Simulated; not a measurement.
**U-wB97M-V/cc-pVTZ run of CF (SMILES [C]F)**

Aim: the electronic atomisation energy of CF at U-wB97M-V/cc-pVTZ, from 3 runs. 

Program for the calculation: unnamed code.

## Step 1: Starting point

CF: 2 atoms, total charge 0, spin state doublet. SMILES: `[C]F`. The shape is that of a PBE0-D4/def2-TZVP optimisation.

Bond lengths: C1–F2 1.268 Å.

## Step 2: A single-point energy at U-wB97M-V/cc-pVTZ

in.yaml reads:

```yaml
crystal:
  periodic: [false, false, false]
  atoms:
    - {symbol: C, position_ang: [-0.000000, 0.000000, 0.003080]}
    - {symbol: F, position_ang: [0.000000, -0.000000, 1.271320]}
basis:
  gaussian: {orbitals: cc-pVTZ}
total_charge: 0
magnetization: {spin_polarized: true, initial_magnetization: 1}
hamiltonian: {xc: {name: wB97M-V}}
accuracy: high
output: {orbitals: {seedname: orbitals}}
```

Started as:

```sh
dft run in.yaml --threads 1 --pin off --max-ram 3480MiB --events-out events.jsonl --progress --plain --runs-dir runs
```

The log of the run:

```text
Warning: RAYON_NUM_THREADS=1 ignored (pool sized by the plan → 1); use --threads N
Functional definition: wB97M-V
  name "wB97M-V"
  parameter omega = 0.3/bohr
  parameter cx = 0.15
  parameter cx01 = 1.007
  parameter cx10 = 0.259
  parameter css00 = 0.443
  parameter css04 = -1.437
  parameter css10 = -4.535
  parameter css20 = -3.390
  parameter css43 = 4.278
  parameter cos00 = 1.000
  parameter cos10 = 1.358
  parameter cos20 = 2.924
  parameter cos21 = -8.812
  parameter cos60 = -1.390
  parameter cos61 = 9.142
  parameter b = 6.0
  parameter c = 0.01
  gx(w, u) = 1 - cx + cx01*u + cx10*w
  gss(w, u) = css00 + css04*u^4 + css10*w + css20*w^2 + css43*w^4*u^3
  gos(w, u) = cos00 + cos10*w + (cos20 + cos21*u)*w^2 + (cos60 + cos61*u)*w^6
  exchange = spin_sum(e_x_unif_sr(omega)*gx(b97_w, b97_u_x)) + cx*exact_x_sr(omega) + exact_x_lr(omega)
  correlation = spin_sum(e_c_pw_mod_same_spin*gss(b97_w, b97_u_same))
      + integral(e_c_pw_mod_opposite_spin*gos(b97_w_opposite, b97_u_opposite)) + vv10(b, c)
854 factors; integrals over basis functions are off by at most 2.9e-9 eV
153 factors; integrals over basis functions are off by at most 1.6e-9 eV
mean field evaluation 1: about -3749.3230 eV, gradient 1.0e1 eV
mean field evaluation 2: about -3749.4554 eV, gradient 9.6e0 eV
mean field evaluation 4: about -3749.6834 eV, gradient 3.8e-1 eV
mean field evaluation 8: about -3749.6858 eV, gradient 3.2e-2 eV
mean field evaluation 16: about -3749.6858 eV, gradient 2.2e-5 eV
mean field -3749.68581140 eV, -137.7984119407 hartree, gradient 8.3e-8 eV, S^2 0.752014; 0 other end points of the search recorded, 0 dependent functions left out
reference -3749.68581354 eV, -137.7984120193 hartree; 8, 7 occupied and 52, 53 virtual orbitals, 854 factors
Total energy: -3749.68581354 eV, -137.7984120193 hartree
```

It took 11 s on 1 thread of Arm Neoverse V1, shared host; peak memory 0.28 GiB.

## Step 3: The C atom, same level

run.yaml reads:

```yaml
crystal:
  periodic: [false, false, false]
  atoms:
    - symbol: C
      position_ang: [0.000000, 0.000000, 0.000000]
basis:
  gaussian: {orbitals: cc-pVTZ}
magnetization: {spin_polarized: true, initial_magnetization: 2}
hamiltonian: {xc: {name: wB97M-V}}
accuracy: high
```

Run the same way, it converges to -37.84535 Eh (log not shown).

## Step 4: The F atom, same level

in.yaml reads:

```yaml
basis:
  gaussian: {orbitals: cc-pVTZ}
crystal:
  periodic: [false, false, false]
  atoms:
    - {symbol: F, position_ang: [0.000000, 0.000000, 0.000000]}
magnetization: {spin_polarized: true, initial_magnetization: 1}
hamiltonian: {xc: {name: wB97M-V}}
accuracy: high
```

Run the same way, it converges to -99.73732 Eh (log not shown).

## Step 5: Outcome

Level: U-wB97M-V/cc-pVTZ.

| quantity | value |
| --- | --- |
| molecule: total energy | -137.79841 Eh |
| molecule: HOMO energy (highest over α and β) | -8.22 eV |
| molecule: LUMO energy (lowest over α and β) | -0.16 eV |
| molecule: ⟨S²⟩ | 0.752 |
| C atom: total energy | -37.84535 Eh |
| C atom: ⟨S²⟩ | 2.002 |
| F atom: total energy | -99.73732 Eh |
| F atom: ⟨S²⟩ | 0.751 |
| electronic atomisation energy | 5.871 eV |

In words: Taking the molecule apart into free atoms costs 5.87 eV (135 kcal/mol), before zero-point energy and without spin-orbit coupling.
